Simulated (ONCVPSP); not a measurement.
# Pseudopotential generation for Cu: ONCV, PBE

Aim: build the potential from the settings below, then test how well it stands in for the atom: other configurations, scattering, ghost states and the plane-wave cutoff that it needs.

Program: ONCVPSP 4.0.1.1 (patched build). Reference atom: PBE, scalar-relativistic, spherical and spin-unpolarised. All values are calculated.

**1. Starting point**

Typed settings, in words:

| Property | Result |
| --- | --- |
| element | copper (Cu, Z = 29) |
| type | optimised norm-conserving Vanderbilt (ONCV) |
| frozen core | [Ne] |
| valence charge | 19 |
| reference configuration | 3s2 3p6 3d10 4s1 |
| partial waves | 3s+4s: rc 1.35 bohr, ncon 4, nbas 7, qcut 9.6 1/bohr, 3 projectors, debl 3 Ha; 3p: rc 0.95 bohr, ncon 3, nbas 7, qcut 17.6 1/bohr, 1 projector; 3d: rc 1.20 bohr, ncon 4, nbas 8, qcut 14 1/bohr, 1 projector |
| local potential | polynomial inside 0.80 bohr (lpopt 3, dvloc0 3 Ha) |
| core correction | not asked for |

The nodes and maxima of the atom's own shells, from an earlier all-electron run, set the scale for the radii.

All-electron outer shells of the reference configuration (PBE, scalar-relativistic, ld1.x):

```csv
shell,level (eV),outermost node (bohr),outermost maximum (bohr)
2p,-916.98,–,0.16
3s,-114.70,0.29,0.61
3p,-72.14,0.26,0.62
3d,-5.04,–,0.60
4s,-4.61,0.89,2.27
4p,-0.70,0.97,3.65
```

**2. Generation**

Contents of Cu.dat:

```
# ATOM AND REFERENCE CONFIGURATION
# atsym  z   nc   nv     iexc    psfile
  Cu 29.00    3    4        4      upf
#
#   n    l    f
    1    0    2.00
    2    0    2.00
    2    1    6.00
    3    0    2.00
    3    1    6.00
    3    2   10.00
    4    0    1.00
#
# PSEUDOPOTENTIAL AND OPTIMIZATION
# lmax
    2
#
#   l,   rc,      ep,       ncon, nbas, qcut
    0    1.35    0.00    4    7    9.60
    1    0.95    0.00    3    7   17.60
    2    1.20    0.00    4    8   14.00
#
# LOCAL POTENTIAL
# lloc, lpopt,  rc(5),   dvloc0
    4    3    0.80    3.00
#
# VANDERBILT-KLEINMAN-BYLANDER PROJECTORs
# l, nproj, debl
    0    3    3.00
    1    1    2.90
    2    1    2.70
#
# MODEL CORE CHARGE
# icmod, fcfact, rcfact
    0    0.00    0.00
#
# LOG DERIVATIVE ANALYSIS
# epsh1, epsh2, depsh
   -6.00    5.00    0.04
#
# OUTPUT GRID
# rlmax, drl
    6.00    0.01
#
# TEST CONFIGURATIONS
# ncnf
    4
# nvcnf
#   n    l    f
    4
    3    0    2.00
    3    1    6.00
    3    2   10.00
    4    0    0.00
#
    4
    3    0    2.00
    3    1    6.00
    3    2    9.00
    4    0    0.00
#
    4
    3    0    2.00
    3    1    6.00
    3    2    8.00
    4    0    0.00
#
    5
    3    0    2.00
    3    1    6.00
    3    2   10.00
    4    0    0.00
    4    1    1.00
#
```

The run is started by

```console
$ oncvpsp.x < Cu.dat > Cu.out
```

What the program wrote to Cu.out (without the consistency checks and plot data):

```text
ONCVPSP  (Optimized Norm-Conservinng Vanderbilt PSeudopotential)
scalar-relativistic version 4.0.1.1, modified

#   n    l    f        energy (Ha)
    1    0    2.00    -3.2527452E+02
    2    0    2.00    -3.9045224E+01
    2    1    6.00    -3.3698282E+01
    3    0    2.00    -4.2152924E+00
    3    1    6.00    -2.6512387E+00
    3    2   10.00    -1.8516466E-01
    4    0    1.00    -1.6941097E-01

Reference configufation results
  iterations    31
  all-electron total energy (Ha)   -1.65484922D+03

Begin loop to  construct optimized pseudo wave functions
and semi-local pseudopoentials for all angular momenta

   Wellstate for l =  0  n =  6
     eigenvalue =   2.8306
     asymptotic potential =   3.3306
     half-point radius =  3.4647

Calculating optimized projector #   1

 for l=   0

    Fraction of norm inside rc  0.975684
    Optimizing pswf for qcut=   9.60 a_B^-1,  ecut=  46.08 Ha
    Residual kinetic energy error=  3.46D-07 Ha

    Energy error per electron        Cutoff
         Ha          eV             Ha
         0.01000     0.27211       12.62
         0.00100     0.02721       17.84
         0.00010     0.00272       32.61
         0.00001     0.00027       38.73

Calculating optimized projector #   2

 for l=   0

    Fraction of norm inside rc  0.048643
    Optimizing pswf for qcut=   9.60 a_B^-1,  ecut=  46.08 Ha
    Residual kinetic energy error=  1.08D-06 Ha

    Energy error per electron        Cutoff
         Ha          eV             Ha
         0.01000     0.27211        8.68
         0.00100     0.02721       14.16
         0.00010     0.00272       32.26
         0.00001     0.00027       39.90

Calculating optimized projector #   3

 for l=   0

    Fraction of norm inside rc  0.074100
    Optimizing pswf for qcut=   9.60 a_B^-1,  ecut=  46.08 Ha
    Residual kinetic energy error=  8.29D-06 Ha

    Energy error per electron        Cutoff
         Ha          eV             Ha
         0.01000     0.27211       10.77
         0.00100     0.02721       28.77
         0.00010     0.00272       38.60
         0.00001     0.00027       45.62

Calculating optimized projector #   1

 for l=   1

    Fraction of norm inside rc  0.776135
    Optimizing pswf for qcut=  17.59 a_B^-1,  ecut= 154.64 Ha
    Residual kinetic energy error=  1.73D-08 Ha

    Energy error per electron        Cutoff
         Ha          eV             Ha
         0.01000     0.27211       35.09
         0.00100     0.02721       82.52
         0.00010     0.00272      105.04
         0.00001     0.00027      121.65

Calculating optimized projector #   1

 for l=   2

    Fraction of norm inside rc  0.704872
    Optimizing pswf for qcut=  14.00 a_B^-1,  ecut=  97.95 Ha
    Residual kinetic energy error=  1.29D-05 Ha

    Energy error per electron        Cutoff
         Ha          eV             Ha
         0.01000     0.27211       61.74
         0.00100     0.02721       73.51
         0.00010     0.00272       83.25
         0.00001     0.00027      167.33

Construct Vanderbilt / Kleinmman-Bylander projectors

B matrix Hermiticity error, ll=   0
   1   2    4.1661E-04
   1   3    8.1807E-04
   2   3   -1.0092E-04

  Orthonormal projector coefficients  1.4394E+01  4.1948E+00  7.3463E-01

Pseudoatom total energy -195.077194

Diagnostic tests using Vanderbilt-Kleinman-Bylander pseudopotentials
  1 or more projectors used as specified by nproj input data

   l    rcore       rmatch      e in        delta e   norm test  slope test

   0   1.3525947   1.3936624  -4.2152924   0.0000079   1.0002495   1.0002211
   0   1.3525947   1.3936624  -0.1694110   0.0000035   1.0000350   1.0000250
   0   1.3525947   1.3936624   2.8305890   0.0000813   1.0002864   1.0002864

   1   0.9503571   0.9792120  -2.6512387  -0.0000497   0.9999886   1.0000215

   2   1.2000741   1.2365110  -0.1851647  -0.0000028   1.0000004   1.0000089

 Testing for bound ghosts
   n   l    E NL Schr. Eq   E Basis Diag.   E Cutoff

   1   0       -4.215284       -4.215282    144.72
   2   0       -0.169407       -0.050834    144.72

   2   1       -2.651288       -2.650618    171.39

   3   2       -0.185168       -0.175225    179.20

 Testing for highly-localized positive-energy ghosts
       l    <radius>/rc     E Basis Diag.   E Cutoff

Test configuration 0

   n   l     f        eae           eps        diff
   1   0  2.0000 -325.27451999
   2   0  2.0000  -39.04522397
   2   1  6.0000  -33.69828223
   3   0  2.0000   -4.21529237   -4.21528444    7.93D-06
   3   1  6.0000   -2.65123870   -2.65128840   -4.97D-05
   3   2 10.0000   -0.18516466   -0.18516751   -2.84D-06
   4   0  1.0000   -0.16941097   -0.16940748    3.49D-06

    Total energies and differences
      AE_ref= -1.65484922D+03  AE_tst= -1.65484922D+03  dif=  0.00D+00
      PS_ref= -1.95077194D+02  PS_tst= -1.95077194D+02  dif=  5.68D-14
      PSP excitation error= -5.68D-14

Test configuration 1

   n   l     f        eae           eps        diff
   1   0  2.0000 -325.59186900
   2   0  2.0000  -39.35290449
   2   1  6.0000  -34.00678728
   3   0  2.0000   -4.53200588   -4.53094930    1.06D-03
   3   1  6.0000   -2.96913099   -2.96860820    5.23D-04
   3   2 10.0000   -0.50194273   -0.50192189    2.08D-05

    Total energies and differences
      AE_ref= -1.65484922D+03  AE_tst= -1.65454971D+03  dif=  3.00D-01
      PS_ref= -1.95077194D+02  PS_tst= -1.94777793D+02  dif=  2.99D-01
      PSP excitation error=  1.12D-04

Test configuration 2

   n   l     f        eae           eps        diff
   1   0  2.0000 -326.21755518
   2   0  2.0000  -39.99094519
   2   1  6.0000  -34.64342349
   3   0  2.0000   -5.15541721   -5.15671744   -1.30D-03
   3   1  6.0000   -3.58743895   -3.58852812   -1.09D-03
   3   2  9.0000   -1.08881248   -1.08936667   -5.54D-04

    Total energies and differences
      AE_ref= -1.65484922D+03  AE_tst= -1.65376575D+03  dif=  1.08D+00
      PS_ref= -1.95077194D+02  PS_tst= -1.93993521D+02  dif=  1.08D+00
      PSP excitation error= -2.05D-04

Test configuration 3

psatom: WARNING lschvkbb convergence error n,l,iter=   3   2   3
ea(ii),et,emin,emax -1.851675E-01 -2.036843E-01 -2.036843E-01 -2.036843E-01
run_config: WARNING for fully non-local PS atom, stg. 1
 WARNING no output for configuration 4

Test configuration 4

   n   l     f        eae           eps        diff
   1   0  2.0000 -325.35257577
   2   0  2.0000  -39.11764987
   2   1  6.0000  -33.77112875
   3   0  2.0000   -4.29346797   -4.29258201    8.86D-04
   3   1  6.0000   -2.73003682   -2.72952445    5.12D-04
   3   2 10.0000   -0.26287165   -0.26261624    2.55D-04
   4   1  1.0000   -0.06302347   -0.06304223   -1.88D-05

    Total energies and differences
      AE_ref= -1.65484922D+03  AE_tst= -1.65469714D+03  dif=  1.52D-01
      PS_ref= -1.95077194D+02  PS_tst= -1.94925338D+02  dif=  1.52D-01
      PSP excitation error=  2.26D-04
```

Wall time 4.1 s (1 thread of Neoverse-N1, shared host).

Partial waves on a coarse radial grid (AE all-electron, PS pseudo):

```
r (bohr)    3p AE   3p PS
   0.068  -0.4671  0.0364
   0.135  -0.6469  0.1401
   0.202  -0.3818  0.3019
   0.270   0.0686  0.5071
   0.338   0.5084  0.7273
   0.405   0.8478  0.9292
   0.473   1.0774  1.0921
   0.540   1.2005  1.1947
   0.608   1.2438  1.2370
   0.675   1.2281  1.2250
   0.742   1.1744  1.1737
   0.810   1.0962  1.0963
   0.878   1.0059  1.0060
   0.945   0.9126  0.9126
   1.013   0.8186  0.8186
   1.080   0.7300  0.7300
   1.148   0.6459  0.6460
   1.215   0.5699  0.5699
   1.283   0.4999  0.4999
   1.350   0.4379  0.4379
   1.418   0.3819  0.3819
   1.485   0.3330  0.3330
   1.553   0.2892  0.2892
   1.620   0.2513  0.2513
   1.688   0.2176  0.2176
   1.755   0.1886  0.1886
```

**3. The configuration tests of the same run**

1 test gave no usable energy difference (3s2 3p6 3d8 4s0).

Excitation and ionisation energies from 3s2 3p6 3d10 4s1, with the error of the potential.

```tsv
valence configuration	charge	ΔE all-electron (eV)	error AE − PS (meV)
3s2 3p6 3d10 4s0	+1	8.150	+3.0
3s2 3p6 3d9 4s0	+2	29.483	-5.6
3s2 3p6 3d10 4s0 4p1	0	4.138	+6.1
```

**4. Does it scatter like the atom?**

Taken from the files of the generation run. The phase is arctan(r·R′/R) of the radial function R, unwrapped, with energies in Ha. A pole is an energy at which the radial function vanishes at the test radius. The pseudo phase is shifted by a multiple of π to meet the all-electron one at the reference energy. Levels narrower than the energy grid can be missing from the poles. The last column is the largest difference on the grid between −0.5 and +0.5 Ha.

| channel | radius (bohr) | reference (Ha) | poles AE | poles PS | window around the reference with phases within 0.05 rad (Ha) | largest difference near zero (rad) |
| --- | --- | --- | --- | --- | --- | --- |
| s | 1.37 | -0.17 | -3.90 | -3.90 | the whole range | 0.000 |
| p | 0.96 | -2.65 | 0.15 | 0.13 | the whole range | 0.002 |
| d | 1.21 | -0.19 | 0.91 | 0.94 | below 2.7 | 0.003 |

Phases (rad) along the scan:

```
E (Ha)    d AE    d PS    s AE    s PS
 -5.96   1.261   1.262   1.168   1.168
 -5.40   1.239   1.241   1.043   1.043
 -4.84   1.213   1.215   0.536   0.536
 -4.28   1.180   1.182  -1.265  -1.265
 -3.72   1.136   1.139  -1.639  -1.639
 -3.16   1.074   1.078  -1.760  -1.760
 -2.60   0.980   0.986  -1.839  -1.839
 -2.04   0.820   0.828  -1.912  -1.912
 -1.48   0.496   0.507  -1.994  -1.994
 -0.92  -0.195  -0.186  -2.103  -2.103
 -0.36  -0.952  -0.952  -2.263  -2.263
  0.20  -1.335  -1.334  -2.522  -2.522
  0.76  -1.531  -1.526  -2.944  -2.944
  1.32  -1.660  -1.649  -3.478  -3.478
  1.88  -1.767  -1.746  -3.903  -3.903
  2.44  -1.876  -1.839  -4.163  -4.163
  3.00  -2.010  -1.942  -4.320  -4.320
  3.56  -2.201  -2.073  -4.422  -4.422
  4.12  -2.512  -2.260  -4.493  -4.493
  4.68  -3.013  -2.550  -4.546  -4.546
```

**5. Convergence and ghost test**

Read off the output, the cutoffs (Ha) at which the residual kinetic energy of the hardest occupied pseudo-wave falls to 1 and 0.1 mHa per electron: 83 Ha and 105 Ha.

The program's own ghost test: no bound ghost flagged; no localised positive-energy state flagged.

Cutoff (Ha) at which the first wave of each channel reaches a given error (Ha per electron):

```
  error     s      p      d
1.0e-02  12.6   35.1   61.7
3.2e-03  14.4   66.7   68.2
1.0e-03  17.8   82.5   73.5
3.2e-04  28.4   94.8   78.6
1.0e-04  32.6  105.0   83.2
3.2e-05  36.3  114.3   88.6
1.0e-05  38.7  121.6  167.3
```

**6. What came out**

| quantity | value |
| --- | --- |
| cutoffs for 1 and 0.1 mHa per electron, occupied waves | 83 Ha and 105 Ha |
| bound ghosts | none found |
| GHOST(+) flags | none at low energy |
| largest test error (AE − PS) | +6.1 meV, for 3s2 3p6 3d10 4s0 4p1 (1 test unsolved) |
| largest phase difference near zero energy, channels read | 0.003 rad |

In words: By total energies transferability is good where solved: the largest error is 6.1 meV on 4.1 eV, for 3s2 3p6 3d10 4s0 4p1. Of the tests 1 gave no usable energy difference, which is a warning in itself. The potential is very hard: the looser tolerance needs 83 Ha. It is free of bound ghosts as far as tested. Near zero energy the phases of the channels with partial waves agree within 0.003 rad. All of this concerns the isolated atom, not yet a solid.
